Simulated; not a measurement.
# DyVO3: from a guess to a relaxed structure, part 2 of 2

Where does this trial cell of DyVO3 go when cell and atoms are let free?

DFT PBE, scalar-relativistic, plane waves, PAW; 4f electrons in the core of a trivalent norm-conserving potential.

## 4. Relaxation on the finer mesh

The end of the coarse run is made exact in the group found at a tolerance of 0.06 Å and reduced to its primitive cell.

File input.yaml:

```yaml
crystal:
  lattice:
    - [4.0112326673, 0.0, 0.0]
    - [-2.0056163336, 3.4738293904, 0.0]
    - [0.0, 0.0, 6.0619850276]
  atoms:
    - { symbol: Dy, position: [0.0, 0.0, 0.5] }
    - { symbol: V, position: [0.0, 0.0, 0.0], spin: 0.36 }
    - { symbol: O, position: [0.5, 0.0, 0.0] }
    - { symbol: O, position: [0.0, 0.5, 0.0] }
    - { symbol: O, position: [0.5, 0.5, 0.0] }
basis:
  ecutwfc: 630
kpoints:
  mp_grid: { grid: [12, 12, 6] }
hamiltonian:
  xc: pbe
  pseudopotentials:
    kind: paw
    paw: { Dy: "pseudopotentials/pbe/nc/lanthanide_3plus/Dy.nc.paw" }
scf:
  occupations: { method: gaussian, width: 0.1 }
output:
  forces: true
  stress: true
  eigenvalues: true
  populations: true
  write_density: true
  write_potential: true
  elf: true
  volumetric_format: npy
magnetization:
  spin_polarized: true
relax:
  adjacent_minimum: "off"
  f_tol: 0.01
  max_steps: 80
  cell: { stress_tol: 0.05 }
```

On the command line:

```
$ dft run input.yaml --threads 1 --pin off --max-ram 2560MiB --backend cpu --events-out ev --progress --plain --runs-dir out
```

Standard output:

```text
Warning: RAYON_NUM_THREADS=1 ignored (pool sized by the plan → 1); use --threads N
Dy: read from a norm-conserving record beside PAW files; such a site has no one-centre terms, and under a hybrid no exact exchange with its core (scaled_semilocal), whatever hamiltonian.pseudopotentials.frozen_core_exchange says
Engine: dft, aarch64-unknown-linux-gnu
Pseudopotentials: kind: paw
Pseudopotential: Dy, nc, valence charge 11, recommended cutoff 625.861884 eV (normal), <dir>
Pseudopotential: V, paw, valence charge 13, recommended cutoff 420 eV (normal), V.paw
Pseudopotential: O, paw, valence charge 6, recommended cutoff 420 eV (normal), O.paw
Functional definition: PBE
  parameter kappa = 0.804
  parameter beta = 0.06672455060314922
  exchange = pbe_x(kappa = kappa, mu = beta*pi^2/3)
  correlation = pbe_c(beta = beta)
Crystal: 5 atoms, lattice volume = 84.470 Å³
Basis set: ecut = 630 eV, 3019 PW (Γ), exchange–correlation on 72×72×100 points (8 copies of the dense FFT grid, shifted against one another)
Bands: 27, of which v1, the nominal top of the filled ones, is band 21 counted from 1 (20 counted from 0)
Symmetry: 24 space group operations
Space group: P6/mmm (ITA 191), of the structure as read, at distance tolerance 4.4e-5 Å
Magnetic group: BNS 191.233 (UNI 1463), of the structure as read, at distance tolerance 4.4e-5 Å
k-points: 76 of 864
Non-local potential: Dy, projectors of the file, l = 0: 2, l = 1: 2, l = 2: 2, l = 3: 1
Non-local potential: V, projectors of the file, l = 0: 3, l = 1: 2, l = 2: 3, l = 3: 1
Non-local potential: O, projectors of the file, l = 0: 2, l = 1: 2, l = 2: 1
PAW form: soft (Blöchl's): semilocal exchange-correlation on the pseudo side does not see the compensation charge
PAW one-centre angular grid: V, 590 points (default); XC on 64 Gauss nodes
PAW one-centre angular grid: O, 110 points (default); XC on 64 Gauss nodes
Initial density: superposition of atomic densities (chi_scale 0.1, normalization cell, long waves kept (reshape's long-wave potential 0.39 eV rms))
Starting moments: Σ|m| = 0.36 μB on 1 of 5 sites
Initial wavefunctions: pseudopotential atomic-orbital guess
Functional: x = pbe(κ = 0.804, μ = 0.2195149727645171), c = pbe(β = 0.06672455060314922)
SCF iter   1: F=—  HF=-5803.523309 eV  |F-HF|=—  |Δ(HF+E_count)|=         —  Δρ=1.44e-1 (↑1.44e-1 ↓1.43e-1)  dr2=2.10e2  dr2_m=9.14e-3  M=0.246 μB ∫|m|=0.352 μB  β_m=0.30  ethr=3.10e-3  ⟨swp⟩=6.4  Hψ=18902  notcnv=0
Mixer restart at iter 1: flushing history
preconditioner: auto → Kerker (q_TF=auto, 2.428 Å⁻¹)  [metal: Δε(μ)=0.012 eV  Ē_g=6.635 eV  σ=0.100 eV  W_gap=0.06  n_scr=22 (ndim 8)  ℏωp=20.6 eV  f_vac=0.000  D(μ)=4.07/eV (n_scr^D=34)]
spin=Collinear: Kerker preconditioning applied to the charge; magnetization (m = ρ↑ − ρ↓) channel mixes plain (no charge-response kernel on spin).
SCF iter   2: F=—  HF=-5790.147351 eV  |F-HF|=—  |Δ(HF+E_count)|=    1.34e1  Δρ=3.77e-2 (↑3.67e-2 ↓3.77e-2)  dr2=4.03e0  dr2_m=4.90e-3  M=0.234 μB ∫|m|=0.330 μB  β_m=0.30  ethr=3.10e-3  ⟨swp⟩=4.9  Hψ=11763  notcnv=0  defer=109
SCF iter   3: F=—  HF=-5789.526092 eV  |F-HF|=—  |Δ(HF+E_count)|=   6.21e-1  Δρ=2.31e-2 (↑2.20e-2 ↓2.31e-2)  dr2=2.47e0  dr2_m=2.78e-3  M=0.233 μB ∫|m|=0.327 μB  β_m=0.49  ethr=3.10e-3  ⟨swp⟩=3.8  Hψ=8589  notcnv=0  defer=84
SCF iter   4: F=—  HF=-5789.289416 eV  |F-HF|=—  |Δ(HF+E_count)|=   2.37e-1  Δρ=7.01e-3 (↑6.93e-3 ↓7.01e-3)  dr2=5.92e-1  dr2_m=4.20e-4  M=0.234 μB ∫|m|=0.310 μB  β_m=0.54  ethr=3.10e-3  ⟨swp⟩=3.3  Hψ=8707  notcnv=0  defer=91
SCF iter   5: F=—  HF=-5789.213932 eV  |F-HF|=—  |Δ(HF+E_count)|=   7.55e-2  Δρ=4.29e-3 (↑4.05e-3 ↓4.29e-3)  dr2=8.22e-2  dr2_m=1.69e-4  M=0.229 μB ∫|m|=0.296 μB  β_m=0.77  ethr=1.41e-3  ⟨swp⟩=2.9  Hψ=7096  notcnv=0  defer=85
SCF iter   6: F=—  HF=-5789.206422 eV  |F-HF|=—  |Δ(HF+E_count)|=         —  Δρ=3.19e-3 (↑3.19e-3 ↓1.64e-3)  dr2=1.79e-2  dr2_m=7.93e-4  M=0.195 μB ∫|m|=0.255 μB  β_m=0.77  ethr=1.96e-4  ⟨swp⟩=3.0  Hψ=8354  notcnv=0  defer=88
Mixer restart at iter 6: flushing history
SCF iter   7: F=—  HF=-5789.210884 eV  |F-HF|=—  |Δ(HF+E_count)|=   4.46e-3  Δρ=1.86e-3 (↑1.27e-3 ↓1.86e-3)  dr2=5.89e-3  dr2_m=1.59e-4  M=0.187 μB ∫|m|=0.245 μB  β_m=0.66  ethr=4.26e-5  ⟨swp⟩=3.0  Hψ=9372  notcnv=0  defer=91
SCF iter   8: F=—  HF=-5789.211501 eV  |F-HF|=—  |Δ(HF+E_count)|=   6.17e-4  Δρ=9.57e-4 (↑9.57e-4 ↓5.73e-4)  dr2=6.42e-4  dr2_m=3.56e-4  M=0.176 μB ∫|m|=0.233 μB  β_m=0.83  ethr=1.40e-5  ⟨swp⟩=2.8  Hψ=8514  notcnv=0  defer=87
SCF iter   9: F=—  HF=-5789.211938 eV  |F-HF|=—  |Δ(HF+E_count)|=   4.37e-4  Δρ=9.32e-4 (↑4.10e-4 ↓9.32e-4)  dr2=9.48e-4  dr2_m=2.17e-4  M=0.150 μB ∫|m|=0.200 μB  β_m=0.92  ethr=1.53e-6  ⟨swp⟩=3.2  Hψ=8704  notcnv=0  defer=88
SCF iter  10: F=—  HF=-5789.212039 eV  |F-HF|=—  |Δ(HF+E_count)|=   1.01e-4  Δρ=7.88e-4 (↑7.88e-4 ↓5.35e-4)  dr2=9.86e-4  dr2_m=1.43e-4  M=0.134 μB ∫|m|=0.180 μB  β_m=0.57  ethr=1.53e-6  ⟨swp⟩=2.7  Hψ=6972  notcnv=0  defer=89
SCF iter  11: F=—  HF=-5789.212032 eV  |F-HF|=—  |Δ(HF+E_count)|=   6.44e-6  Δρ=7.27e-4 (↑7.27e-4 ↓2.45e-4)  dr2=6.02e-4  dr2_m=9.84e-5  M=0.116 μB ∫|m|=0.157 μB  β_m=0.81  ethr=1.53e-6  ⟨swp⟩=2.6  Hψ=6693  notcnv=0  defer=89
SCF iter  12: F=—  HF=-5789.212141 eV  |F-HF|=—  |Δ(HF+E_count)|=   1.09e-4  Δρ=2.30e-4 (↑2.30e-4 ↓2.16e-4)  dr2=3.29e-5  dr2_m=3.43e-5  M=0.086 μB ∫|m|=0.116 μB  β_m=0.81  ethr=1.43e-6  ⟨swp⟩=2.6  Hψ=6863  notcnv=0  defer=90
SCF iter  13: F=—  HF=-5789.212191 eV  |F-HF|=—  |Δ(HF+E_count)|=   4.99e-5  Δρ=1.61e-4 (↑7.32e-5 ↓1.61e-4)  dr2=3.24e-5  dr2_m=6.77e-6  M=0.053 μB ∫|m|=0.071 μB  β_m=0.96  ethr=7.83e-8  ⟨swp⟩=3.2  Hψ=9207  notcnv=0  defer=91
SCF iter  14: F=—  HF=-5789.212212 eV  |F-HF|=—  |Δ(HF+E_count)|=   2.03e-5  Δρ=5.94e-5 (↑5.94e-5 ↓1.60e-5)  dr2=4.42e-6  dr2_m=7.09e-7  M=0.022 μB ∫|m|=0.030 μB  β_m=0.98  ethr=7.72e-8  ⟨swp⟩=3.1  Hψ=8362  notcnv=0  defer=91
SCF iter  15: F=—  HF=-5789.212215 eV  |F-HF|=—  |Δ(HF+E_count)|=   3.13e-6  Δρ=3.21e-5 (↑3.21e-5 ↓7.84e-6)  dr2=1.37e-6  dr2_m=2.21e-7  M=0.012 μB ∫|m|=0.016 μB  β_m=0.99  ethr=1.05e-8  ⟨swp⟩=3.1  Hψ=8941  notcnv=0  defer=91
SCF iter  16: F=—  HF=-5789.212216 eV  |F-HF|=—  |Δ(HF+E_count)|=   1.01e-6  Δρ=6.71e-6 (↑6.71e-6 ↓5.17e-6)  dr2=1.24e-7  dr2_m=1.85e-8  M=0.004 μB ∫|m|=0.005 μB  β_m=1.00  ethr=3.26e-9  ⟨swp⟩=3.2  Hψ=8773  notcnv=0  defer=91
SCF iter  17: F=—  HF=-5789.212216 eV  |F-HF|=—  |Δ(HF+E_count)|=   7.51e-8  Δρ=1.35e-6 (↑1.35e-6 ↓7.55e-7)  dr2=5.92e-9  dr2_m=3.69e-10  M=0.000 μB ∫|m|=0.000 μB  β_m=1.00  ethr=2.94e-10  ⟨swp⟩=3.4  Hψ=9319  notcnv=0  defer=91
SCF iter  18: F=—  HF=-5789.212216 eV  |F-HF|=—  |Δ(HF+E_count)|=   1.07e-9  Δρ=6.33e-7 (↑6.33e-7 ↓5.93e-7)  dr2=1.60e-9  dr2_m=1.02e-10  M=0.000 μB ∫|m|=0.000 μB  β_m=1.00  ethr=1.41e-11  ⟨swp⟩=14.0  Hψ=34822  notcnv=0
iter 19 did not close the SCF: its close was put off until two iterations running show no level that it waits for move by more than its bar (scf_convergence_deferred on its scf_iter line)
SCF iter  19: F=-5789.212216 eV  HF=-5789.212216 eV  |F-HF|=8.64e-11  |Δ(HF+E_count)|=  6.82e-11  Δρ=3.03e-7 (↑1.45e-7 ↓3.03e-7)  dr2=1.27e-10  dr2_m=3.13e-11  M=-0.000 μB ∫|m|=0.000 μB  β_m=1.00  ethr=3.80e-12  ⟨swp⟩=8.8  Hψ=22886  notcnv=0
SCF iter  20: F=-5789.212216 eV  HF=-5789.212216 eV  |F-HF|=3.46e-11  |Δ(HF+E_count)|=  1.22e-10  Δρ=1.82e-7 (↑1.82e-7 ↓8.32e-8)  dr2=4.08e-11  dr2_m=7.94e-12  M=-0.000 μB ∫|m|=0.000 μB  ethr=1.00e-12  ⟨swp⟩=6.5  Hψ=23042  notcnv=0
WARN: the starting moments were not kept: the SCF closed with an absolute magnetisation of 6.8e-5 μB, where they sum to 0.36 μB in size (1 site). That is at most 0.1 of that sum. Measured as dr2_m measures the in/out step, that magnetisation stands 2.3e-9 eV from none, at or under the dr2_threshold of 1.0e-7 eV: it is no larger than a step whose dr2_m would equal this threshold. The system may hold no moment; this SCF shows only that its start led to no more than that. To try another start: raise the starting moments (crystal.atoms[].spin, magnetization.per_species, magnetization.initial_magnetization, or on a non-collinear deck that types none of these the spinor_matrix: blocks that start its atoms; where the total moment is fixed, keep their sum and leave initial_magnetization as it is; typed ones take the place of any that the run laid by itself, positive ones on a crystal's lanthanoids without a Hubbard term where scf.initial_density.shell_occupations: [] is typed) or, if the notice of its spin-set hold's release reads "site moments contracting" or "site moments show no strong build", lengthen the hold (scf.mixing.spin_hold: { on: { confirm: 4 } }). Each may lead to a state that holds a moment. A second SCF, from the converged charge density, with the starting moments and any scf.initial_density.shell_occupations laid on it anew, would have followed, and was not run: the deck does not ask for one (magnetization.retry_lost_moments is false, the default). To let it run, set magnetization.retry_lost_moments: true and run the deck again, where that key's refused combinations let it; where memory then withholds it, that run's warning says so.
SCF 1 converged in 20 iterations: F = -5789.212216 eV  dr2 = 4.08e-11
relax step   1: F+E_penalty+E_count = -5789.21221587 eV  Δ(F+E_penalty+E_count) = +0.000e0 eV  max|allowed force component| = 1.387e-29 eV/Å  Δτ_max = 0.0000 Å  P = -0.141 GPa  Ω = 84.470 Å³  (20 SCF iters, accepted)
[... 25 lines left out ...]
relax step   2: F+E_penalty+E_count = -5789.21715471 eV  Δ(F+E_penalty+E_count) = -4.939e-3 eV  max|allowed force component| = 1.238e-29 eV/Å  Δτ_max = 0.0000 Å  P = +0.125 GPa  Ω = 83.618 Å³  energy of the carried Pulay correction = +2.597e-4 eV  (12 SCF iters, dr2 threshold 5.00e-7 eV, accepted)
[... 20 lines left out ...]
relax step   3: F+E_penalty+E_count = -5789.21762862 eV  Δ(F+E_penalty+E_count) = -4.739e-4 eV  max|allowed force component| = 1.503e-29 eV/Å  Δτ_max = 0.0000 Å  P = +0.053 GPa  Ω = 83.440 Å³  energy of the carried Pulay correction = +3.131e-4 eV  (11 SCF iters, dr2 threshold 2.66e-7 eV, accepted)
[... 15 lines left out ...]
relax step   4: F+E_penalty+E_count = -5789.21761936 eV  Δ(F+E_penalty+E_count) = +9.262e-6 eV  max|allowed force component| = 2.765e-29 eV/Å  Δτ_max = 0.0000 Å  P = -0.005 GPa  Ω = 83.492 Å³  energy of the carried Pulay correction = +2.967e-4 eV  (9 SCF iters, dr2 threshold 1.07e-8 eV, accepted)
[... 14 lines left out ...]
relax step   5: F+E_penalty+E_count = -5789.21737059 eV  Δ(F+E_penalty+E_count) = +2.488e-4 eV  max|allowed force component| = 2.272e-29 eV/Å  Δτ_max = 0.0000 Å  P = -0.011 GPa  Ω = 83.492 Å³  stress off target by 1.69e-2 GPa  SCF on the basis re-selected at this cell (its energy is not comparable with the rows above)  (8 SCF iters)
basis re-selected at this cell: Δ(F+E_penalty+E_count) = +2.488e-4 eV, ΔP = -0.006 GPa vs the last step (what re-selecting the basis moved, of the pressure what is left beyond the Pulay correction that the steps carried, after the strain that the cell walked since its last selection, with what the two solves' SCF thresholds leave and, on support functions, any second-order correction that the steps lacked; it is no measure of the basis error at this ecutwfc). This SCF's stress stands 1.69e-2 GPa from its target on what of the cell is left free (relax.cell.stress_tol is 5.00e-2 GPa) and its largest allowed force component is 2.27e-29 eV/Å (relax.f_tol is 1.00e-2 eV/Å): within both
SCF converged after 8 iterations
Magnetization: -0.0000 μB (21.0000 up, 21.0000 down)
Absolute magnetization: 0.0000 μB (∫|ρ↑−ρ↓|, with the PAW one-centre terms)
Spin contamination: 0.0000 ħ² per cell (⟨S²⟩ above its minimum at these occupations)
Per-site moments (μB) at R_I (Å): [(1.4110554889931345e-9, 1.2317592090836673), (-4.1442560689014876e-7, 0.8286765106360654), (-2.5157374487052364e-8, 0.8286765106360656), (-2.5157374323837344e-8, 0.8286765106360654), (-2.515737431986137e-8, 0.8286765106360656)]
Free energy (F): -5789.217371 eV
Harris-Foulkes:  -5789.217371 eV  (|F-HF|=7.28e-12)
Internal energy: -5789.202029 eV  (E = F + TS)
E sigma→0 (E₀):  -5789.209700 eV
Entropy (-TS):   -0.015341 eV (-3.068 meV/atom)
Fermi energy:    8.478021 eV
--- Per-component energies (eV) ---
  E_band       = -447.192916
  E_kinetic    = 1135.238053
  E_local      = -4227.080214  (includes V_loc(G=0)·N_el)
  E_nonlocal   = 122.042384
  E_hartree    = 1731.431487
  E_xc         = -644.330616
  E_vxc        = -641.762986  (∫ρ·V_xc dr)
  E_paw        = -1582.117405  (= ΣΔE_a)
  E_vpaw       = -298.494714  (= ΣTr[D̂ρ^β])
  E_aug_tail   = 0.001541  (compensation charges beyond the density's cutoff)
  E_ewald      = -2324.387258
  E_smearing   = -0.015341  (= −TS)
  E_closure    = 0.000000  (closes the sum)
  Σ components = -5789.217371   (vs F -5789.217371, Δ=0.00e0)
--- Forces (eV/Å), atoms counted from 1 ---
  atom   1  Dy     0.00000000    -0.00000000     0.00000000
  atom   2  V     -0.00000000    -0.00000000     0.00000000
  atom   3  O     -0.00000000     0.00000000     0.00000000
  atom   4  O      0.00000000     0.00000000     0.00000000
  atom   5  O      0.00000000     0.00000000     0.00000000
  max |Σ_I F_I| component: 1.51e-29 eV/Å
--- Stress (GPa, compression-positive) ---
       -0.007857      -0.000000      -0.000000
       -0.000000      -0.007857      -0.000000
       -0.000000      -0.000000      -0.016950
  P = ⅓ Tr σ = -0.0109 GPa (-0.109 kbar)
--- Band table (eV; the first three rows and the last of 152) ---
  k-point 0 ↑: bands = ["-56.8372", "-40.3867", "-30.8855", "-30.8855", "-30.2660", "-16.0742", "-16.0133", "-16.0133", "-13.3131", "-8.9932", "-8.9932", "-0.0700", "1.9976", "1.9976", "2.2994", "5.1038", "6.0473", "6.0473", "6.9969", "7.6677", "7.8769", "7.8769", "9.2439", "9.2439", "9.8017", "9.8017", "9.8832"]
[... 3 lines left out ...]
--- Relaxed structure (4 steps of the walk, 4 accepted, 1 SCFs on fresh bases) ---
  F+E_penalty+E_count = -5789.21737059 eV   max|allowed force component| = 2.272e-29 eV/Å   (the final SCF, on the basis selected at the relaxed cell)
  cell:  # Å, volume = 83.4920 Å³
    - [4.017825506114259, -2.8914918158230506e-11, -9.777504251275103e-19]
    - [-2.0089127530320883, 3.4795389562824743, 4.8887521255766065e-19]
    - [-1.4776276844140409e-18, -1.1530382378399687e-33, 5.972165862223842]
  atoms:
    - { symbol: Dy, position: [0.0, 3.7119562827112337e-35, 0.5000000000000001] }
    - { symbol: V, position: [-3.83920872116618e-35, -6.464521297814589e-36, 1.1591269220898192e-69] }
    - { symbol: O, position: [0.5000000000000001, -8.077935669463161e-28, 0.0] }
    - { symbol: O, position: [1.505255106929854e-38, 0.5000000000000002, 6.018531076210112e-36] }
    - { symbol: O, position: [0.5, 0.5000000000000001, -6.018531076210112e-36] }
--- Löwdin populations: 5 sites ---
  site symbol       q [e]    m [muB]
     0     Dy     10.5726     0.0000
     1      V     12.0806    -0.0000
     2      O      6.4029    -0.0000
     3      O      6.4029    -0.0000
     4      O      6.4029    -0.0000
  spilling = 0.003286 (of n_electrons = 42.000000)
```

Wall time 11 min (1 thread of Arm Neoverse N1, shared host); peak memory 0.75 GiB.

Step by step:

```
step  energy from step 1 (eV/cell)  largest force component (eV/Å)  pressure (GPa)  volume (Å³)
   1                        0.0000                          0.0000           -0.14        84.47
   2                       -0.0049                          0.0000            0.13        83.62
   3                       -0.0054                          0.0000            0.05        83.44
   4                       -0.0054                          0.0000            0.00        83.49
   5                       -0.0052                          0.0000           -0.01        83.49
```

Step 1 is the start. Step 5 repeats the geometry before it on a plane-wave basis chosen anew for that cell, so its energy need not be comparable with the rows above.

|  | before | after | change |
| --- | --- | --- | --- |
| a (Å) | 4.011 | 4.018 | +0.2 % |
| b (Å) | 4.011 | 4.018 | +0.2 % |
| c (Å) | 6.062 | 5.972 | -1.5 % |
| volume (Å³/atom) | 16.89 | 16.70 | -1.2 % |
| shortest distance (Å) | 2.006 | 2.009 | +0.2 % |
| space group (0.01 Å) | P6/mmm | P6/mmm | same |

The run keeps the 24 symmetry operations of the start, so it could not have lowered the symmetry.

By site:

```tsv
atom	Löwdin electrons
Dy1	10.57
V2	12.08
O3	6.40
O4	6.40
O5	6.40
```

Density in a lattice plane of the grid's cell (edges 4.02 and 5.97 Å, at 0.000 of the third edge), which holds Dy and V and O.

Ten even steps from '0' (0.04 e/Å³) to '9' (16.69 e/Å³):
```
7520001232100025
2100000010000001
0000000000000000
0000000000000000
0000000000000000
0000000000000000
0000000000000000
1100000000000001
1110000000000011
0011000000000110
1110000000000011
1100000000000001
0000000000000000
0000000000000000
0000000000000000
0000000000000000
0000000000000000
2100000010000001
7520001232100025
9730001343100037
```
Columns run along the first of these edges and rows up along the second, over one cell in 16 and 20 even steps from the bottom left corner. Atoms in the plane (fractional): Dy at (0.00, 0.50), V at (1.00, 1.00), O at (0.50, 0.00).

ELF in the same plane.

Ten even steps from ' ' (0.00) to '@' (0.89):
```
%%%%**::::##@@%%##%%@@##::::**%%
%%##--....++@@@@@@@@@@++....--##
**++--....--**##%%##**--....--++
****==--....::--==--::....--==**
++====::....  ......  ....::====
----::..                  ..::--
%%##++::    ....::....    ::++##
@@@@@@**::....--==--....::**@@@@
==**@@@@++::::==**==::::++@@@@**
  ::%%@@**::::++**++::::**@@%%::
==**@@@@++::::==**==::::++@@@@**
@@@@@@**::....--==--....::**@@@@
%%##++::    ....::....    ::++##
----::..                  ..::--
++====::....  ......  ....::====
****==--....::--==--::....--==**
**++--....--**##%%##**--....--++
%%##--....++@@@@@@@@@@++....--##
%%%%**::::##@@%%##%%@@##::::**%%
##%%%%==::##@@**--**@@##::==%%%%
```
Columns run along the first of these edges and rows up along the second, over one cell in 16 and 20 even steps from the bottom left corner. Atoms in the plane (fractional): Dy at (0.00, 0.50), V at (1.00, 1.00), O at (0.50, 0.00).

Both are smooth fields of the valence electrons: close to the nuclei they are not physical.

Outside the cores ELF peaks at 0.86 beside O, off the lines to its neighbours, 0.6 Å from O; 0.84 in the shell around O, 0.6 Å from O; 0.74 between the atoms, 2.3 Å from Dy.

## 5. Outcome

This closing draws on all 2 parts. Changes of volume or cell count from the first structure of part 1.

```
                                                              quantity                                                                       value
                                symmetry at the end (tolerance 0.05 Å)                                                space group P6/mmm (No. 191)
                                                     conventional cell  a = 4.018 Å, b = 4.018 Å, c = 5.972 Å, α = 90.00°, β = 90.00°, γ = 120.00°
                                                                volume                                                               16.70 Å³/atom
energy over the elements (uncorrected; H, N, O, F and Cl as molecules)                                                               -0.15 eV/atom
                                                       gap on the mesh                                                                none (metal)
```

**Reading.** The space group P6/mmm (No. 191) is kept, and the volume per atom grows by 5.0 % from the first guess. It lies below the elements, which doesn't yet make it stable: competing phases were not computed in this session. No finished test with a distortion of lower symmetry is shown, so the end may be a saddle point. Spin-orbit coupling is left out for Dy. The lanthanide's 4f electrons sit in the core of its potential, so it is trivalent by construction and shows no f bands or moments. Other magnetic orders were not searched.

